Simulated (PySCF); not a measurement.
**TcCl3 from a short PySCF script**

A script for TcCl3 is run as written.

Method: method and basis as typed in the script; program: PySCF 2.14.0.

5 further runs of the same task are left out: 1 for a known fault of the program, 4 that didn't finish.

### 1 Starting geometry

TcCl3: 4 atoms, charge 0, spin multiplicity 6.

Bond lengths: Tc1–Cl2 2.230 Å, Tc1–Cl3 2.276 Å, Tc1–Cl4 2.276 Å. Angles: Cl2–Tc1–Cl3 104.6°, Cl2–Tc1–Cl4 104.6°, Cl3–Tc1–Cl4 150.9°.

### 2 The script as written

input.py

```python
from pyscf import gto, scf, mp

mol = gto.M(
    atom='Tc 0 0 -0.1872; Cl 0 0 2.0427; Cl 2.2029 0 -0.7593; Cl -2.2029 0 -0.7593',
    basis='def2-svp',
    ecp={'Tc': 'def2-svp'},
    charge=0,
    spin=5,
    verbose=4,
)
mf = scf.UHF(mol)
mf.kernel()
mp.MP2(mf).kernel()
mf.dip_moment()
print('orbital energies (hartree):', [e[max(0, n-3):n+3].round(4) for e, n in zip(mf.mo_energy, mol.nelec)])
```

Command:

```console
$ OMP_NUM_THREADS=1 python input.py
```

Standard output:

```text
RuntimeError: Electron number 66 and spin 5 are not consistent
Note mol.spin = 2S = Nalpha - Nbeta, not 2S+1
```

It took 1 s on 1 thread of Arm Neoverse N1, shared host.

### 3 Diagnosis

The run stopped before any cycle. The electron count and spin=5 don't fit together (2S must have the parity of the electron number and can't exceed it), so the molecule can't be built.

### 4 Second try

input.py, as its differences from that of step 2:

```diff
@@ -7,3 +7,3 @@
     charge=0,
-    spin=5,
+    spin=4,
     verbose=4,
```

Command:

```console
$ OMP_NUM_THREADS=1 python input.py
```

The end of its log:

```text
[... earlier lines left out ...]
******** <class 'pyscf.mp.ump2.UMP2'> ********
nocc = (np.int64(35), np.int64(31)), nmo = (85, 85)
E(UMP2) = -1459.0033439107  E_corr = -0.708256317199535
E(SCS-UMP2) = -1458.95427513707  E_corr = -0.659187543567249
E_corr(same-spin) = -0.220061581237146
E_corr(oppo-spin) = -0.488194735962389
Dipole moment(X, Y, Z, Debye): -0.00000,  0.00000, -1.53995
orbital energies (hartree): [array([-0.452 , -0.4427, -0.4252, -0.0523,  0.0595,  0.0655]), array([-0.4723, -0.4657, -0.4486, -0.0006,  0.0342,  0.0358])]
```

Run time: 6 s. Hardware: 1 thread of Arm Neoverse N1, shared host; peak memory 0.3 GiB.

### 5 Outcome

```
  quantity                                                                                                              value
 first try                                         stops with RuntimeError (Electron number 66 and spin 5 are not consistent)
      edit                                                                                                   spin (2S): 5 → 4
second try  E(SCF) = -1458.295088 Eh, 15 cycles, E(MP2) − E(SCF) = -0.70826 Eh, ⟨S²⟩ = 6.071, μ = 1.54 D (of the SCF density)
```

With that edit the run ends normally. No search for the lowest state was made; open d or f shells can end in a higher solution. The quintet is typed in the script; nothing here shows that it is the ground state.
